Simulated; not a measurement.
# 1H monolayer MoS2, cell of 3 atoms

Aim: the perfect cell at several levels of theory (PBEsol, HSE06 and r²SCAN), as the reference that defects and stacks are counted from.

Program: an electronic-structure code, PAW, plane waves. These are calculated values, not measurements.

**1. Starting point**

3 atoms (1 Mo, 2 S); a = 3.141 Å, b = 3.141 Å, c = 18.000 Å, α = 90.00°, β = 90.00°, γ = 120.00°.

Steps to follow: (2) PBEsol single point at a 9×9×1 mesh, on 1 × NVIDIA GB300 with 8 threads of Arm Neoverse-V2; (3) HSE06 single point at a 9×9×1 mesh, on 1 × NVIDIA GB300 with 8 threads of Arm Neoverse-V2; (4) r²SCAN single point at a 9×9×1 mesh, on 1 × NVIDIA GB300 with 8 threads of Arm Neoverse-V2.

As a file:

```cif
data_structure
_symmetry_space_group_name_H-M 'P 1'
_symmetry_Int_Tables_number 1
_cell_length_a 3.1405
_cell_length_b 3.1405
_cell_length_c 18.0000
_cell_angle_alpha 90.000
_cell_angle_beta 90.000
_cell_angle_gamma 120.000
_cell_volume 153.75
loop_
_atom_site_label
_atom_site_type_symbol
_atom_site_fract_x
_atom_site_fract_y
_atom_site_fract_z
_atom_site_occupancy
Mo1 Mo 0.33333 0.66667 0.50000 1
S1 S 0.66667 0.33333 0.58658 1
S2 S 0.66667 0.33333 0.41342 1
```

**2. PBEsol on the given atoms**

in.yaml

```yaml
crystal:
  lattice:
    - [3.140548, 0.000000, 0.000000]
    - [-1.570274, 2.719794, 0.000000]
    - [0.000000, 0.000000, 18.000000]
  atoms:
    - { symbol: Mo, position: [0.333333, 0.666667, 0.500000] }
    - { symbol: S, position: [0.666667, 0.333333, 0.586577] }
    - { symbol: S, position: [0.666667, 0.333333, 0.413423] }
kpoints:
  mp_grid: { grid: [9, 9, 1] }
  band_path: { path: [VBM, CBM], npoints: 2 }
hamiltonian:
  xc: pbesol
scf:
  occupations: { method: fermi_dirac, width: 0.01 }
output:
  forces: true
  eigenvalues: true
  stress: true
  populations: true
```

**3. Single point with HSE06**

in.yaml: that of step 2 with these lines changed.

```diff
@@ -13,3 +13,3 @@
 hamiltonian:
-  xc: pbesol
+  xc: hse06
 scf:
@@ -19,3 +19,2 @@
   eigenvalues: true
-  stress: true
   populations: true
```

**4. r²SCAN on the same atoms**

in.yaml: that of step 3 with these lines changed.

```diff
@@ -13,3 +13,3 @@
 hamiltonian:
-  xc: hse06
+  xc: r2scan
 scf:
```

**Question.** What will these runs give? Wanted: for each run, top filled to lowest empty; gap over the zone; energy; pressure.

**Answer**, as computed:

| level | time | top filled to lowest empty (eV) | gap over the zone (eV) | energy (eV/atom) | pressure (GPa) |
| --- | --- | --- | --- | --- | --- |
| PBEsol | 2.2 s (GPU) | 1.81 | 1.81 | -2223.3807 | 0.00 |
| HSE06 | 18 s (GPU) | 2.28 | 2.28 | -2255.2777 | - |
| r²SCAN | 3.2 s (GPU) | 1.92 | 1.92 | -2260.7004 | - |

**In words.** At the same k points, PBEsol gives a spacing 0.48 eV smaller and r²SCAN gives a spacing 0.37 eV smaller than the 2.28 eV of HSE06. Exact exchange costs time: HSE06 ran about 8 times as long as PBEsol on the same kind of device. No spin–orbit coupling is included; with elements this heavy it would shift the edges.
